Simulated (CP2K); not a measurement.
**BNH2Cl2 (SMILES NB(Cl)Cl): AM1**

Aim: the energy difference between two shapes of BNH2Cl2 at AM1, from 2 runs. 

Program for the calculation: CP2K 2026.2.

2 further runs of the same task are left out: 1 that didn't finish, 1 set aside as unsound or not needed.

### Step 1. Starting point

BNH2Cl2 has 6 atoms, charge 0, and is taken as a singlet. As SMILES, `NB(Cl)Cl`. The shape is that of a PBE0-D4/def2-TZVP optimisation.

Bond lengths: N1–B2 1.384 Å, B2–Cl3 1.761 Å, B2–Cl4 1.761 Å, N1–H5 1.005 Å, N1–H6 1.005 Å. Angles: N1–B2–Cl3 120.3°, N1–B2–Cl4 120.3°, Cl3–B2–Cl4 119.5°, B2–N1–H5 122.3°, B2–N1–H6 122.3°, H5–N1–H6 115.3°.

### Step 2. The energy at AM1

molecule.xyz

```xyz
6

N      0.479500     0.537500     0.353200
B     -0.329000    -0.400500    -0.264400
Cl    -2.038200    -0.065500    -0.525000
Cl     0.342900    -1.939100    -0.796300
H      1.458300     0.378700     0.517300
H      0.128700     1.425000     0.668800
```

run.inp

```
&GLOBAL
    PROJECT run
    RUN_TYPE ENERGY
    PRINT_LEVEL MEDIUM
&END GLOBAL
&FORCE_EVAL
    METHOD QUICKSTEP
    &DFT
        CHARGE 0
        MULTIPLICITY 1
        ! Quickstep
        &QS
            METHOD AM1
            EPS_DEFAULT 1.0E-10
            &SE
                &COULOMB
                    CUTOFF [angstrom] 50
                    RC_RANGE [angstrom] 0
                &END COULOMB
                &EXCHANGE
                    CUTOFF [angstrom] 50
                    RC_RANGE [angstrom] 0
                &END EXCHANGE
            &END SE
        &END QS
        ! no periodic images
        &POISSON
            PERIODIC NONE
            POISSON_SOLVER ANALYTIC
        &END POISSON
        &SCF
            SCF_GUESS ATOMIC
            EPS_SCF 1.0E-07
            MAX_SCF 80
            &DIAGONALIZATION
                ALGORITHM STANDARD
            &END DIAGONALIZATION
            &MIXING
                METHOD DIRECT_P_MIXING
                ALPHA 0.4
            &END MIXING
        &END SCF
        ! extra output
        &PRINT
            &MOMENTS
                PERIODIC F
                REFERENCE COM
                MAX_MOMENT 1
            &END MOMENTS
            &MO ON
                ENERGIES T
                OCCUPATION_NUMBERS T
                NDIGITS 6
                &EACH
                    QS_SCF 0
                &END EACH
                ADD_LAST NUMERIC
            &END MO
            &HIRSHFELD OFF
            &END HIRSHFELD
        &END PRINT
    &END DFT
    ! structure
    &SUBSYS
        ! box in angstrom
        &CELL
            ABC [angstrom] 13.5 13.4 11.5
            PERIODIC NONE
        &END CELL
        &TOPOLOGY
            COORD_FILE_NAME molecule.xyz
            COORD_FILE_FORMAT XYZ
            &CENTER_COORDINATES
            &END CENTER_COORDINATES
        &END TOPOLOGY
    &END SUBSYS
&END FORCE_EVAL
```

Run with:

```console
OMP_NUM_THREADS=1 cp2k.psmp -i run.inp -o run.out
```

The log of the run:

```text
CP2K| version string:                                       CP2K version 2026.2
[...]
 GLOBAL| Method name                                                        CP2K
[...]
 GLOBAL| Run type                                                         ENERGY
[...]
                             - Atoms:                                          6
[...]
                             - Spherical basis functions:                     18
[...]
 Number of electrons:                                                         24
[...]
     1 P_Mix/Diag. 0.40E+00    0.0     0.75447948       -34.4450566225 -3.44E+01
[...]
    17 DIIS/Diag.  0.36E-07    0.0     0.00000005       -38.7929913336 -1.15E-12
  *** SCF run converged in    17 steps ***
  Core-core repulsion energy [eV]:                           1257.06590006268857
  Core Hamiltonian energy [eV]:                             -1723.03490658071769
  Two-electron integral energy [eV]:                        -1179.28394321120800
  Electronic energy [eV]:                                   -2312.67687818632203
  Total energy [eV]:                                        -1055.61097812363323
  Atomic reference energy [eV]:                              1051.13233919461300
  Heat of formation [kcal/mol]:                              -103.27987542732195
[...]
 SE_DIPOLE| Moment [Debye]         -1.70295109      -1.97635821      -1.30106894
 SE_DIPOLE| Derivative [a.u.]       0.00000000       0.00000000       0.00000000
 ENERGY| Total FORCE_EVAL ( QS ) energy [hartree]            -38.792991333636081
[...]
```

Run time: 0.47 s. Hardware: 1 thread of Arm Neoverse N1, shared host; peak memory 0.13 GiB.

### Step 3. The distorted shape, same level

molecule.xyz

```xyz
6

N      0.231180     0.588384     0.451595
B     -0.403371    -0.386322    -0.210768
Cl    -1.916517    -0.214401    -0.494027
Cl     0.317127    -1.979249    -0.875221
H      1.424682     0.272370     0.458035
H      0.139336     1.381273     0.718843
```

qs.inp

```
&GLOBAL
  PROJECT_NAME qs
  RUN_TYPE ENERGY
  PRINT_LEVEL MEDIUM
&END GLOBAL

&FORCE_EVAL
  METHOD Quickstep
  &DFT
    &QS
      METHOD AM1
      EPS_DEFAULT 1.0E-10
      &SE
        &COULOMB
          CUTOFF [angstrom] 50
          RC_RANGE [angstrom] 0
        &END COULOMB
        &EXCHANGE
          CUTOFF [angstrom] 50
          RC_RANGE [angstrom] 0
        &END EXCHANGE
      &END SE
    &END QS
    &POISSON
      PERIODIC NONE
      POISSON_SOLVER ANALYTIC
    &END POISSON
    &SCF
      SCF_GUESS ATOMIC
      EPS_SCF 1.0E-07
      MAX_SCF 80
      &DIAGONALIZATION
        ALGORITHM STANDARD
      &END DIAGONALIZATION
      &MIXING
        METHOD DIRECT_P_MIXING
        ALPHA 0.4
      &END MIXING
    &END SCF
    &PRINT
      &MOMENTS
        PERIODIC F
        REFERENCE COM
        MAX_MOMENT 1
      &END MOMENTS
      &MO ON
        ENERGIES T
        OCCUPATION_NUMBERS T
        NDIGITS 6
        &EACH
          QS_SCF 0
        &END EACH
        ADD_LAST NUMERIC
      &END MO
      &HIRSHFELD OFF
      &END HIRSHFELD
    &END PRINT
  &END DFT
  &SUBSYS
    &CELL
      ABC 13.3 13.4 11.6
      PERIODIC NONE
    &END CELL
    &TOPOLOGY
      COORD_FILE_NAME molecule.xyz
      COORD_FILE_FORMAT XYZ
      &CENTER_COORDINATES
      &END CENTER_COORDINATES
    &END TOPOLOGY
  &END SUBSYS
&END FORCE_EVAL
```

Run with:

```console
OMP_NUM_THREADS=1 cp2k.psmp -i qs.inp -o qs.out
```

The log of the run:

```text
CP2K| version string:                                       CP2K version 2026.2
[...]
 GLOBAL| Method name                                                        CP2K
[...]
 GLOBAL| Run type                                                         ENERGY
[...]
                             - Atoms:                                          6
[...]
                             - Spherical basis functions:                     18
[...]
 Number of electrons:                                                         24
[...]
     1 P_Mix/Diag. 0.40E+00    0.0     0.80826472       -34.3093192965 -3.43E+01
[...]
    18 DIIS/Diag.  0.34E-07    0.0     0.00000009       -38.7083599861 -3.55E-14
  *** SCF run converged in    18 steps ***
  Core-core repulsion energy [eV]:                           1289.58602710206901
  Core Hamiltonian energy [eV]:                             -1721.62710763964333
  Two-electron integral energy [eV]:                        -1242.53392300541918
  Electronic energy [eV]:                                   -2342.89406914235269
  Total energy [eV]:                                        -1053.30804204028391
  Atomic reference energy [eV]:                              1051.13233919461300
  Heat of formation [kcal/mol]:                               -50.17290351578539
[...]
 SE_DIPOLE| Moment [Debye]         -1.11365730      -2.63490451      -1.21203170
 SE_DIPOLE| Derivative [a.u.]       0.00000000       0.00000000       0.00000000
 ENERGY| Total FORCE_EVAL ( QS ) energy [hartree]            -38.708359986127661
[...]
```

It took 0.44 s on 1 thread of Arm Neoverse N1, shared host; peak memory 0.14 GiB.

### Step 4. Outcome

Level: AM1.

```
                              quantity            value
             first shape: total energy     -38.79299 Eh
            first shape: dipole moment           2.92 D
              first shape: HOMO energy        -11.26 eV
        first shape: heat of formation  -103.3 kcal/mol
         distorted shape: total energy     -38.70836 Eh
        distorted shape: dipole moment           3.11 D
          distorted shape: HOMO energy        -11.29 eV
    distorted shape: heat of formation   -50.2 kcal/mol
energy change with the atoms displaced         2.303 eV
```

With the atoms displaced the energy rises by 2.30 eV (53 kcal/mol). The first shape isn't relaxed at this level, so the change isn't measured from a minimum.
